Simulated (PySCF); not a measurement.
# SrH (quartet): the SCF solver's settings

Aim: find out which solver settings change the answer for SrH (quartet).

Program: PySCF 2.14.0. Level of theory: method and basis as typed in the scripts. These are calculated values, not measurements.

10 further runs of the same task are left out: 2 for a known fault of the program, 8 that didn't finish.

**1. The starting structure**

SrH (quartet): 2 atoms, charge 0, spin multiplicity 4.

Bond lengths: Sr1–H2 2.030 Å.

**2. The run that the others are compared with**

input.py

```python
from pyscf import gto, scf, ci

mol = gto.M(
    atom='Sr 0 0 0; H 0 0 2.03',
    basis='def2-svpd',
    ecp={'Sr': 'def2-svpd'},
    charge=0,
    spin=3,
    verbose=4,
)
mf = scf.UHF(mol)
mf.kernel()
ci.CISD(mf).kernel()
mf.dip_moment()
print('orbital energies (hartree):', [e[max(0, n-3):n+3].round(4) for e, n in zip(mf.mo_energy, mol.nelec)])
```

On the command line:

```sh
$ python input.py
```

The log of this run is left out.

In short: E(SCF) = -30.766008 Eh, E(CISD) − E(SCF) = -0.06946 Eh, ⟨S²⟩ = 3.750, μ = 0.01 D (of the SCF density).

The bond length is a typed value, not an optimised one. The quartet is typed in the script; nothing here shows that it is the ground state.

**3. Smearing width 0.005 hartree**

Edit 1 changes smearing width: none → 0.005 hartree; step after the SCF: cisd → none.

input.py: that of step 2 with these lines changed.

```diff
@@ -1,2 +1,2 @@
-from pyscf import gto, scf, ci
+from pyscf import gto, scf
 
@@ -11,4 +11,4 @@
 mf = scf.UHF(mol)
+mf = scf.addons.smearing_(mf, sigma=0.005, method='fermi')
 mf.kernel()
-ci.CISD(mf).kernel()
 mf.dip_moment()
```

On the command line:

```sh
$ python input.py
```

What it wrote:

```text
PySCF version 2.14.0

[INPUT] verbose = 4
[INPUT] num. atoms = 2
[INPUT] num. electrons = 11
[INPUT] charge = 0
[INPUT] spin (= nelec alpha-beta = 2S) = 3
[INPUT] symmetry False subgroup None
[INPUT] Mole.unit = angstrom
[INPUT] Symbol           X                Y                Z      unit          X                Y                Z       unit  Magmom
[INPUT]  1 Sr     0.000000000000   0.000000000000   0.000000000000 AA    0.000000000000   0.000000000000   0.000000000000 Bohr   0.0
[INPUT]  2 H      0.000000000000   0.000000000000   2.030000000000 AA    0.000000000000   0.000000000000   3.836144032867 Bohr   0.0

nuclear repulsion = 2.60678429024631
number of shells = 14
number of NR pGTOs = 62
number of NR cGTOs = 34
basis = def2-svpd
ecp = {'Sr': 'def2-svpd'}

******** <class 'pyscf.scf.smearing.SmearingUHF'> ********
method = SmearingUHF
initial guess = minao
damping factor = 0
level_shift factor = 0
DIIS = <class 'pyscf.scf.diis.CDIIS'>
diis_start_cycle = 1
diis_space = 8
diis_damp = 0
SCF conv_tol = 1e-09
SCF conv_tol_grad = None
SCF max_cycles = 50
direct_scf = True
direct_scf_tol = 1e-13
number electrons alpha = 7  beta = 4
Set gradient conv threshold to 3.16228e-05
init E= -19.6456480178059
    sigma = 0.005  Optimized mu = 0.0276226084456  entropy = 2.72039925187
    Total E(T) = -30.4408858513042  Free energy = -30.4544878475636  E0 = -30.4476868494339
cycle= 1 E= -30.4408858513042  delta_E= -10.8  |g|= 1.07  |ddm|= 2.52
    sigma = 0.005  Optimized mu = -0.131776245367  entropy = 1.38897783487
    Total E(T) = -30.8171614401212  Free energy = -30.8241063292956  E0 = -30.8206338847084
cycle= 2 E= -30.8171614401212  delta_E= -0.376  |g|= 0.402  |ddm|= 2.24
    sigma = 0.005  Optimized mu = -0.0744931633218  entropy = 1.38629501506
    Total E(T) = -30.8340826366124  Free energy = -30.8410141116877  E0 = -30.8375483741501
cycle= 3 E= -30.8340826366124  delta_E= -0.0169  |g|= 0.0422  |ddm|= 0.616
    sigma = 0.005  Optimized mu = -0.0858860018276  entropy = 1.38629446415
    Total E(T) = -30.8350112590917  Free energy = -30.8419427314125  E0 = -30.8384769952521
cycle= 4 E= -30.8350112590917  delta_E= -0.000929  |g|= 0.013  |ddm|= 0.136
    sigma = 0.005  Optimized mu = -0.0874427782106  entropy = 1.38629447053
    Total E(T) = -30.8351119713852  Free energy = -30.8420434437378  E0 = -30.8385777075615
cycle= 5 E= -30.8351119713852  delta_E= -0.000101  |g|= 0.00183  |ddm|= 0.0391
    sigma = 0.005  Optimized mu = -0.0869876017759  entropy = 1.38629449021
    Total E(T) = -30.8351212208875  Free energy = -30.8420526933386  E0 = -30.8385869571131
cycle= 6 E= -30.8351212208875  delta_E= -9.25e-06  |g|= 0.000858  |ddm|= 0.00983
    sigma = 0.005  Optimized mu = -0.0869711134243  entropy = 1.38629448611
    Total E(T) = -30.8351216049076  Free energy = -30.8420530773382  E0 = -30.8385873411229
cycle= 7 E= -30.8351216049076  delta_E= -3.84e-07  |g|= 0.000125  |ddm|= 0.00217
    sigma = 0.005  Optimized mu = -0.0869586961658  entropy = 1.38629448672
    Total E(T) = -30.8351216457713  Free energy = -30.8420531182049  E0 = -30.8385873819881
cycle= 8 E= -30.8351216457713  delta_E= -4.09e-08  |g|= 2.12e-05  |ddm|= 0.000766
    sigma = 0.005  Optimized mu = -0.0869665198027  entropy = 1.38629448645
    Total E(T) = -30.8351216467971  Free energy = -30.8420531192294  E0 = -30.8385873830132
cycle= 9 E= -30.8351216467971  delta_E= -1.03e-09  |g|= 2.38e-06  |ddm|= 0.000136
    sigma = 0.005  Optimized mu = -0.0869659683045  entropy = 1.38629448647
    Total E(T) = -30.8351216468055  Free energy = -30.8420531192378  E0 = -30.8385873830216
cycle= 10 E= -30.8351216468055  delta_E= -8.36e-12  |g|= 2.58e-07  |ddm|= 1.24e-05
    sigma = 0.005  Optimized mu = -0.0869660473922  entropy = 1.38629448646
    Total E(T) = -30.8351216468056  Free energy = -30.8420531192379  E0 = -30.8385873830218
Extra cycle  E= -30.8351216468056  delta_E= -1.28e-13  |g|= 9.09e-08  |ddm|= 1.59e-06
converged SCF energy = -30.8351216468056  <S^2> = -1.4210855e-14  2S+1 = 1
Dipole moment(X, Y, Z, Debye): -0.00000, -0.00000, -2.17434
orbital energies (hartree): [array([-0.3299, -0.087 ,  0.0148,  0.0148,  0.0334,  0.0731]), array([-1.1024, -1.1024, -1.0962, -0.3299, -0.087 ,  0.0148])]
```

Run time: 0.73 s. Hardware: 1 thread, shared host.

This run: E(SCF) = -30.835122 Eh, 10 cycles, ⟨S²⟩ = 0.000, μ = 2.17 D.

Smearing with one chemical potential does not keep the typed spin. The energy is that at the smeared occupations, without the entropy term. Smearing with one chemical potential need not keep the typed spin, and ⟨S²⟩ has no meaning at fractional occupations. Both spins end with the same levels: the smearing has lost the typed open shell.

**4. Convergence threshold 1e-13 hartree**

Edit 2 changes convergence threshold: default → 1e-13 hartree.

input.py: that of step 2 with these lines changed.

```diff
@@ -11,2 +11,3 @@
 mf = scf.UHF(mol)
+mf.conv_tol = 1e-13
 mf.kernel()
```

On the command line:

```sh
$ python input.py
```

What it wrote:

```text
[... 20 set-up lines left out, the same as in an earlier log ...]
******** <class 'pyscf.scf.uhf.UHF'> ********
method = UHF
[... 7 set-up lines left out, the same as in an earlier log ...]
SCF conv_tol = 1e-13
[... 5 set-up lines left out, the same as in an earlier log ...]
Set gradient conv threshold to 3.16228e-07
init E= -19.6456480178059
[... the frontier-level lines of each cycle are left out ...]

cycle= 1 E= -30.1883210005131  delta_E= -10.5  |g|= 0.705  |ddm|= 4.77

cycle= 2 E= -30.6559006940541  delta_E= -0.468  |g|= 0.193  |ddm|= 4.74
cycle= 3 E= -30.727293173189  delta_E= -0.0714  |g|= 0.0564  |ddm|= 0.952
cycle= 4 E= -30.7408368884643  delta_E= -0.0135  |g|= 0.0293  |ddm|= 0.402
cycle= 5 E= -30.7450403527091  delta_E= -0.0042  |g|= 0.0169  |ddm|= 0.148
cycle= 6 E= -30.7488475512998  delta_E= -0.00381  |g|= 0.0138  |ddm|= 0.154
cycle= 7 E= -30.7521858955546  delta_E= -0.00334  |g|= 0.0132  |ddm|= 0.144
cycle= 8 E= -30.7558168268182  delta_E= -0.00363  |g|= 0.0123  |ddm|= 0.166
cycle= 9 E= -30.7612136391337  delta_E= -0.0054  |g|= 0.0105  |ddm|= 0.29
cycle= 10 E= -30.7652329654818  delta_E= -0.00402  |g|= 0.0169  |ddm|= 0.452
cycle= 11 E= -30.7650582052404  delta_E= 0.000175  |g|= 0.0219  |ddm|= 0.104
cycle= 12 E= -30.7650942433144  delta_E= -3.6e-05  |g|= 0.0211  |ddm|= 0.0143
cycle= 13 E= -30.7652481731517  delta_E= -0.000154  |g|= 0.0186  |ddm|= 0.0221
cycle= 14 E= -30.7656451773245  delta_E= -0.000397  |g|= 0.0123  |ddm|= 0.0536
cycle= 15 E= -30.7659870843554  delta_E= -0.000342  |g|= 0.00244  |ddm|= 0.082
cycle= 16 E= -30.7660066057244  delta_E= -1.95e-05  |g|= 0.000357  |ddm|= 0.0234
cycle= 17 E= -30.7660074662354  delta_E= -8.61e-07  |g|= 0.00018  |ddm|= 0.00823
cycle= 18 E= -30.7660075612158  delta_E= -9.5e-08  |g|= 3.84e-05  |ddm|= 0.00171
cycle= 19 E= -30.7660075875322  delta_E= -2.63e-08  |g|= 8.88e-06  |ddm|= 0.000946
cycle= 20 E= -30.7660075883939  delta_E= -8.62e-10  |g|= 2.52e-06  |ddm|= 0.000159
cycle= 21 E= -30.7660075884392  delta_E= -4.53e-11  |g|= 7.22e-07  |ddm|= 2.84e-05
cycle= 22 E= -30.766007588443  delta_E= -3.82e-12  |g|= 2.95e-07  |ddm|= 6.39e-06
cycle= 23 E= -30.7660075884438  delta_E= -8.1e-13  |g|= 1.04e-07  |ddm|= 3.46e-06
cycle= 24 E= -30.7660075884438  delta_E= -4.26e-14  |g|= 3.25e-08  |ddm|= 1.66e-06
Extra cycle  E= -30.7660075884439  delta_E= -1.42e-14  |g|= 2.08e-08  |ddm|= 1.64e-07
converged SCF energy = -30.7660075884439  <S^2> = 3.7504707  2S+1 = 4.0002353

******** <class 'pyscf.ci.ucisd.UCISD'> ********
CISD nocc = (np.int64(7), np.int64(4)), nmo = (34, 34)
max_cycle = 50
direct = 0
conv_tol = 1e-09
max_cycle = 50
max_space = 12
lindep = 0
nroots = 1
Init t2, MP2 energy = -0.0643522942817911
UCISD converged
E(UCISD) = -30.83547212181934  E_corr = -0.06946453337547721
Dipole moment(X, Y, Z, Debye): -0.00000,  0.00000, -0.01033
orbital energies (hartree): [array([-0.6274, -0.2249, -0.1468, -0.0018,  0.0088,  0.0362]), array([-1.1297, -1.1276, -1.1153, -0.0503,  0.0122,  0.0238])]
```

Wall time 1.3 s (1 thread, shared host).

Result: E(SCF) = -30.766008 Eh (no change), 24 cycles, E(CISD) − E(SCF) = -0.06946 Eh, ⟨S²⟩ = 3.750, μ = 0.01 D (of the SCF density).

**5. DIIS space 4**

Edit 3 changes DIIS space: default → 4.

input.py: that of step 2 with these lines changed.

```diff
@@ -11,2 +11,3 @@
 mf = scf.UHF(mol)
+mf.diis_space = 4
 mf.kernel()
```

On the command line:

```sh
$ python input.py
```

What it wrote:

```text
[... 27 set-up lines left out, the same as in an earlier log ...]
diis_space = 4
[... 8 set-up lines left out, the same as in an earlier log ...]
init E= -19.6456480178059
[... the frontier-level lines of each cycle are left out ...]

cycle= 1 E= -30.1883210005131  delta_E= -10.5  |g|= 0.705  |ddm|= 4.77

cycle= 2 E= -30.6559006940541  delta_E= -0.468  |g|= 0.193  |ddm|= 4.74
cycle= 3 E= -30.727293173189  delta_E= -0.0714  |g|= 0.0564  |ddm|= 0.952
cycle= 4 E= -30.7408368884643  delta_E= -0.0135  |g|= 0.0293  |ddm|= 0.402
cycle= 5 E= -30.7450403527091  delta_E= -0.0042  |g|= 0.0169  |ddm|= 0.148
cycle= 6 E= -30.7485355106558  delta_E= -0.0035  |g|= 0.0141  |ddm|= 0.14
cycle= 7 E= -30.7520949705475  delta_E= -0.00356  |g|= 0.0132  |ddm|= 0.153
cycle= 8 E= -30.7549712186717  delta_E= -0.00288  |g|= 0.0123  |ddm|= 0.131
cycle= 9 E= -30.759482629368  delta_E= -0.00451  |g|= 0.0111  |ddm|= 0.226
cycle= 10 E= -30.7641844117162  delta_E= -0.0047  |g|= 0.00817  |ddm|= 0.333
cycle= 11 E= -30.7655369857216  delta_E= -0.00135  |g|= 0.0113  |ddm|= 0.247
cycle= 12 E= -30.7654855215405  delta_E= 5.15e-05  |g|= 0.0112  |ddm|= 0.0456
cycle= 13 E= -30.7639261088111  delta_E= 0.00156  |g|= 0.00794  |ddm|= 0.252
cycle= 14 E= -30.7654640329709  delta_E= -0.00154  |g|= 0.00405  |ddm|= 0.175
cycle= 15 E= -30.7659585612452  delta_E= -0.000495  |g|= 0.00246  |ddm|= 0.131
cycle= 16 E= -30.7659924277917  delta_E= -3.39e-05  |g|= 0.0011  |ddm|= 0.021
cycle= 17 E= -30.7660040596914  delta_E= -1.16e-05  |g|= 0.000608  |ddm|= 0.0142
cycle= 18 E= -30.7660073455392  delta_E= -3.29e-06  |g|= 0.000184  |ddm|= 0.00738
cycle= 19 E= -30.7660075150177  delta_E= -1.69e-07  |g|= 7.02e-05  |ddm|= 0.00207
cycle= 20 E= -30.766007581637  delta_E= -6.66e-08  |g|= 2.48e-05  |ddm|= 0.0015
cycle= 21 E= -30.7660075865838  delta_E= -4.95e-09  |g|= 1.28e-05  |ddm|= 0.000492
cycle= 22 E= -30.7660075876542  delta_E= -1.07e-09  |g|= 7.52e-06  |ddm|= 9.38e-05
cycle= 23 E= -30.7660075883303  delta_E= -6.76e-10  |g|= 2.95e-06  |ddm|= 0.000105
Extra cycle  E= -30.7660075883726  delta_E= -4.23e-11  |g|= 1.99e-06  |ddm|= 1.33e-05
converged SCF energy = -30.7660075883726  <S^2> = 3.7504707  2S+1 = 4.0002353

******** <class 'pyscf.ci.ucisd.UCISD'> ********
CISD nocc = (np.int64(7), np.int64(4)), nmo = (34, 34)
max_cycle = 50
direct = 0
conv_tol = 1e-09
max_cycle = 50
max_space = 12
lindep = 0
nroots = 1
Init t2, MP2 energy = -0.0643521152360221
UCISD converged
E(UCISD) = -30.83547196988579  E_corr = -0.06946438151315627
Dipole moment(X, Y, Z, Debye): -0.00000,  0.00000, -0.00986
orbital energies (hartree): [array([-0.6274, -0.2249, -0.1468, -0.0018,  0.0088,  0.0362]), array([-1.1297, -1.1276, -1.1153, -0.0503,  0.0122,  0.0238])]
```

Run time: 1.3 s. Hardware: 1 thread, shared host.

This run: E(SCF) = -30.766008 Eh (no change), 23 cycles, E(CISD) − E(SCF) = -0.06946 Eh, ⟨S²⟩ = 3.750, μ = 0.01 D (of the SCF density).

**6. Initial guess chk**

Edit 4 changes initial guess: minao → chk.

input.py: that of step 2 with these lines changed.

```diff
@@ -11,2 +11,3 @@
 mf = scf.UHF(mol)
+mf.init_guess = 'chk'
 mf.kernel()
```

On the command line:

```sh
$ python input.py
```

What it wrote:

```text
[... 22 set-up lines left out, the same as in an earlier log ...]
initial guess = chk
[... 14 set-up lines left out, the same as in an earlier log ...]
init E= -19.6456480178059
[... the frontier-level lines of each cycle are left out ...]

cycle= 1 E= -30.1883210005131  delta_E= -10.5  |g|= 0.705  |ddm|= 4.77

cycle= 2 E= -30.6559006940541  delta_E= -0.468  |g|= 0.193  |ddm|= 4.74
cycle= 3 E= -30.727293173189  delta_E= -0.0714  |g|= 0.0564  |ddm|= 0.952
cycle= 4 E= -30.7408368884643  delta_E= -0.0135  |g|= 0.0293  |ddm|= 0.402
cycle= 5 E= -30.7450403527091  delta_E= -0.0042  |g|= 0.0169  |ddm|= 0.148
cycle= 6 E= -30.7488475512998  delta_E= -0.00381  |g|= 0.0138  |ddm|= 0.154
cycle= 7 E= -30.7521858955546  delta_E= -0.00334  |g|= 0.0132  |ddm|= 0.144
cycle= 8 E= -30.7558168268182  delta_E= -0.00363  |g|= 0.0123  |ddm|= 0.166
cycle= 9 E= -30.7612136391337  delta_E= -0.0054  |g|= 0.0105  |ddm|= 0.29
cycle= 10 E= -30.7652329654818  delta_E= -0.00402  |g|= 0.0169  |ddm|= 0.452
cycle= 11 E= -30.7650582052404  delta_E= 0.000175  |g|= 0.0219  |ddm|= 0.104
cycle= 12 E= -30.7650942433144  delta_E= -3.6e-05  |g|= 0.0211  |ddm|= 0.0143
cycle= 13 E= -30.7652481731517  delta_E= -0.000154  |g|= 0.0186  |ddm|= 0.0221
cycle= 14 E= -30.7656451773245  delta_E= -0.000397  |g|= 0.0123  |ddm|= 0.0536
cycle= 15 E= -30.7659870843554  delta_E= -0.000342  |g|= 0.00244  |ddm|= 0.082
cycle= 16 E= -30.7660066057244  delta_E= -1.95e-05  |g|= 0.000357  |ddm|= 0.0234
cycle= 17 E= -30.7660074662354  delta_E= -8.61e-07  |g|= 0.00018  |ddm|= 0.00823
cycle= 18 E= -30.7660075612158  delta_E= -9.5e-08  |g|= 3.84e-05  |ddm|= 0.00171
cycle= 19 E= -30.7660075875322  delta_E= -2.63e-08  |g|= 8.88e-06  |ddm|= 0.000946
cycle= 20 E= -30.7660075883939  delta_E= -8.62e-10  |g|= 2.52e-06  |ddm|= 0.000159
Extra cycle  E= -30.7660075884221  delta_E= -2.82e-11  |g|= 1.54e-06  |ddm|= 1.24e-05
converged SCF energy = -30.7660075884221  <S^2> = 3.7504707  2S+1 = 4.0002353

******** <class 'pyscf.ci.ucisd.UCISD'> ********
CISD nocc = (np.int64(7), np.int64(4)), nmo = (34, 34)
max_cycle = 50
direct = 0
conv_tol = 1e-09
max_cycle = 50
max_space = 12
lindep = 0
nroots = 1
Init t2, MP2 energy = -0.064352251016471
UCISD converged
E(UCISD) = -30.83547211611333  E_corr = -0.06946452769121532
Dipole moment(X, Y, Z, Debye): -0.00000,  0.00000, -0.01038
orbital energies (hartree): [array([-0.6274, -0.2249, -0.1468, -0.0018,  0.0088,  0.0362]), array([-1.1297, -1.1276, -1.1153, -0.0503,  0.0122,  0.0238])]
```

Run time: 1.3 s. Hardware: 1 thread, shared host.

Outcome: E(SCF) = -30.766008 Eh (no change), 20 cycles, E(CISD) − E(SCF) = -0.06946 Eh, ⟨S²⟩ = 3.750, μ = 0.01 D (of the SCF density).

**7. All runs together**

```tsv
run	E(SCF) (hartree)	from base (eV)	cycles	gap, α spin (eV)	SCF dipole (D)	after the SCF
base	-30.766008	0	20	3.95	0.01	CISD correlation -1.890 eV
smearing width 0.005 hartree	-30.835122	not comparable	10	n/a	2.17	n/a
convergence threshold 1e-13 hartree	-30.766008	0.0000	24	3.95	0.01	CISD correlation -1.890 eV
DIIS space 4	-30.766008	0.0000	23	3.95	0.01	CISD correlation -1.890 eV
initial guess chk	-30.766008	0.0000	20	3.95	0.01	CISD correlation -1.890 eV
```

Wall time on 1 thread, shared host, start-up included: base 1.3 s; smearing width 0.005 hartree 0.73 s; convergence threshold 1e-13 hartree 1.3 s; DIIS space 4 1.3 s; initial guess chk 1.3 s.

Distance from each run's final energy (log10 hartree) by cycle:

```tsv
run	cycle 1	cycle 2	cycle 3	cycle 5	cycle 8	cycle 12
base	-0.2	-1.0	-1.4	-1.7	-2.0	-3.0
smearing width 0.005 hartree	-0.4	-1.7	-3.0	-5.0	-9.0	done
convergence threshold 1e-13 hartree	-0.2	-1.0	-1.4	-1.7	-2.0	-3.0
DIIS space 4	-0.2	-1.0	-1.4	-1.7	-2.0	-3.3
initial guess chk	-0.2	-1.0	-1.4	-1.7	-2.0	-3.0
```

What this shows: The SCF energy stays the same, to the digits that matter, with convergence threshold 1e-13 hartree or DIIS space 4 or initial guess chk. PySCF falls back to minao for a guess that it doesn't know or can't read, so that run repeats the base. The base needs 20 cycles and the run with DIIS space 4 needs 23.
